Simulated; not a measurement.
# ZrSi6: a trial structure relaxed, part 3 of 3

Where does this trial cell of ZrSi6 go when cell and atoms are let free?

DFT PBE, scalar-relativistic, plane waves, PAW. Earlier steps stand in the parts before.

## Step 5: Variant: mp_grid.grid [3, 3, 3], mixing.algorithm broyden, mixing.beta 0.5, mixing.ndim 16

input.yaml reads:

```yaml
crystal:
  lattice:
    - [5.7122558324, 0.0, 0.0]
    - [0.0, 5.7122558324, 0.0]
    - [0.0, 0.0, 5.7122558324]
  atoms:
    - { symbol: Zr, position: [0.0, 0.0, 0.0] }
    - { symbol: Si, position: [0.8014911962, 0.5, 0.5] }
    - { symbol: Si, position: [0.1985088038, 0.5, 0.5] }
    - { symbol: Si, position: [0.5, 0.8014911962, 0.5] }
    - { symbol: Si, position: [0.5, 0.1985088038, 0.5] }
    - { symbol: Si, position: [0.5, 0.5, 0.8014911962] }
    - { symbol: Si, position: [0.5, 0.5, 0.1985088038] }
basis:
  ecutwfc: 420
kpoints:
  mp_grid: { grid: [3, 3, 3] }
hamiltonian:
  xc: pbe
scf:
  occupations: { method: gaussian, width: 0.1 }
  mixing: { algorithm: broyden, beta: 0.5, ndim: 16 }
output:
  forces: true
  eigenvalues: true
  stress: true
```

Command:

```bash
$ dft run input.yaml --threads 1 --pin off --max-ram 2048MiB --backend cpu --events-out ev --progress --plain --runs-dir out
```

Output, shortened:

```text
Warning: RAYON_NUM_THREADS=1 ignored (pool sized by the plan → 1); use --threads N
[...]
Pseudopotentials: kind: paw
Pseudopotential: Zr, paw, valence charge 12, recommended cutoff 420 eV (normal), Zr.paw
Pseudopotential: Si, paw, valence charge 4, recommended cutoff 420 eV (normal), Si.paw
Functional definition: PBE
[...]
Crystal: 7 atoms, lattice volume = 186.390 Å³
[...]
  atom   3  Si    -0.71455134    -0.00000000     0.00000000
  atom   4  Si    -0.00000000     0.71455134     0.00000000
  atom   5  Si     0.00000000    -0.71455134     0.00000000
  atom   6  Si     0.00000000     0.00000000     0.71455134
  atom   7  Si     0.00000000     0.00000000    -0.71455134
[...]
--- Stress (GPa, compression-positive) ---
        1.726128      -0.000000      -0.000000
       -0.000000       1.726128       0.000000
       -0.000000       0.000000       1.726128
  P = ⅓ Tr σ = 1.7261 GPa (17.261 kbar)
--- Band table (eV) ---
[... band rows left out ...]
[...]
```

It took 2.1 s on 1 thread of Arm Neoverse V1, shared host; peak memory 0.35 GiB.

| run | ending | energy change | pressure (GPa) | gap (eV) | force (eV/Å) | cycles | time |
| --- | --- | --- | --- | --- | --- | --- | --- |
| step 4 | converged | 0 | 0.0 | 0.00 | 0.00 | - | 74 s |
| variant | converged | +98.8 meV/atom | 1.7 | 0.00 | 0.71 | 10 | 2.1 s |

Changing the k-point mesh and mixing moves the energy by +98.8 meV/atom, and the pressure goes from 0.0 to 1.7 GPa and the largest force goes from 0.00 to 0.71 eV/Å. Sampling errors of the energy have no fixed sign. Of the settings changed, the mesh is the one that moves energies this far. The variant is not converged in its settings.

## Step 6: Summary of results

This closing draws on all 3 parts. Changes of volume or cell count from the first structure of part 1.

| quantity | value |
| --- | --- |
| symmetry at the end (tolerance 0.05 Å) | space group Pm-3m (No. 221) |
| conventional cell | a = 5.712 Å, b = 5.712 Å, c = 5.712 Å, α = 90.00°, β = 90.00°, γ = 90.00° |
| volume | 26.63 Å³/atom |
| energy over the elements | +1.36 eV/atom |
| gap on the mesh | none (metal) |

**Reading.** The space group Pm-3m (No. 221) is kept, and the volume per atom grows by 63.7 % from the first guess. The formation energy is positive, so the separate elements lie lower. No finished test with a distortion of lower symmetry is shown, so the end may be a saddle point. Where forces pass 15 eV/Å atoms stand far too close, the PAW spheres overlap strongly and those numbers are rough.
